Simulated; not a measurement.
Consider vertical energies of changing the electron count of CH₆OSeSi, SMILES CO[SiH2][SeH] (unnamed code through its Python package).

`ip.py`
```python
"""Vertical ionisation energy and electron affinity of CH6OSeSi."""

import dft


def total_energy(molecule, charge=0, unpaired=0):
    calc = molecule.calculation().basis(gaussian="def2-SVPD").correlation("mp2")
    if charge:
        calc = calc.charge(charge)
    if unpaired:
        calc = calc.spin("collinear", total=unpaired)
    return calc.run().report["free_energy_ev"]

geometry_ang = [
    ("C", [0.4658, 1.6177, 0.3432]),
    ("O", [0.9136, 0.356, 0.4914]),
    ("Si", [-0.2628, -0.7534, -0.1836]),
    ("Se", [0.6294, -2.8703, 0.0737]),
    ("H", [0.2942, 1.9144, -0.7621]),
    ("H", [-0.5368, 1.821, 0.8865]),
    ("H", [1.1809, 2.3771, 0.7601]),
    ("H", [-1.4753, -0.6141, 0.5314]),
    ("H", [-0.4237, -0.4616, -1.559]),
    ("H", [-0.7023, -3.4379, -0.5787]),
]
ch6osesi = dft.Crystal.molecule()
for symbol, xyz in geometry_ang:
    ch6osesi = ch6osesi.atom(symbol, xyz)

# total-energy differences at one geometry
parent = total_energy(ch6osesi, 0, 0)
cation = total_energy(ch6osesi, 1, 1)
print(f"E(N)   = {parent:.5f} eV")
print(f"E(N-1) = {cation:.5f} eV  (1 unpaired)")
print(f"vertical ionisation energy {cation - parent:.3f} eV")
anion = total_energy(ch6osesi, -1, 1)
print(f"E(N+1) = {anion:.5f} eV  (1 unpaired)")
print(f"vertical electron affinity {parent - anion:.3f} eV" + ("" if anion < parent else " (unbound in this basis)"))
print(f"fundamental gap IP - EA = {cation + anion - 2 * parent:.3f} eV")
```

What does it cost to change the electron count at this fixed geometry?

At this unrelaxed geometry removing an electron costs 9.29 eV and an added one is unbound in this basis (by 1.09 eV).

The output:

`python ip.py` gives:
```text
E(N)   = -76334.97415 eV
E(N-1) = -76325.68672 eV  (1 unpaired)
vertical ionisation energy 9.287 eV
E(N+1) = -76333.88153 eV  (1 unpaired)
vertical electron affinity -1.093 eV (unbound in this basis)
fundamental gap IP - EA = 10.380 eV
```

These settings explore the input space; basis and method may be short of convergence. The geometry is a force-field or estimated start, not a minimum of this method, and the basis set is short of its limit. All parts are taken at fixed geometry, without zero-point energy. At an unrelaxed start these energies can be a whole eV from those at the minimum, and a small affinity can change sign. A negative electron affinity means that the anion is unbound here; its size hangs on the basis and tends to about zero as the basis grows, and so does its part in any gap built on it. Wall time of the script: 95 s on 1 thread of Arm Neoverse V1 (shared host), peak memory 0.64 GiB.

(Lines on the test bed's own set-up are left out of the output.)
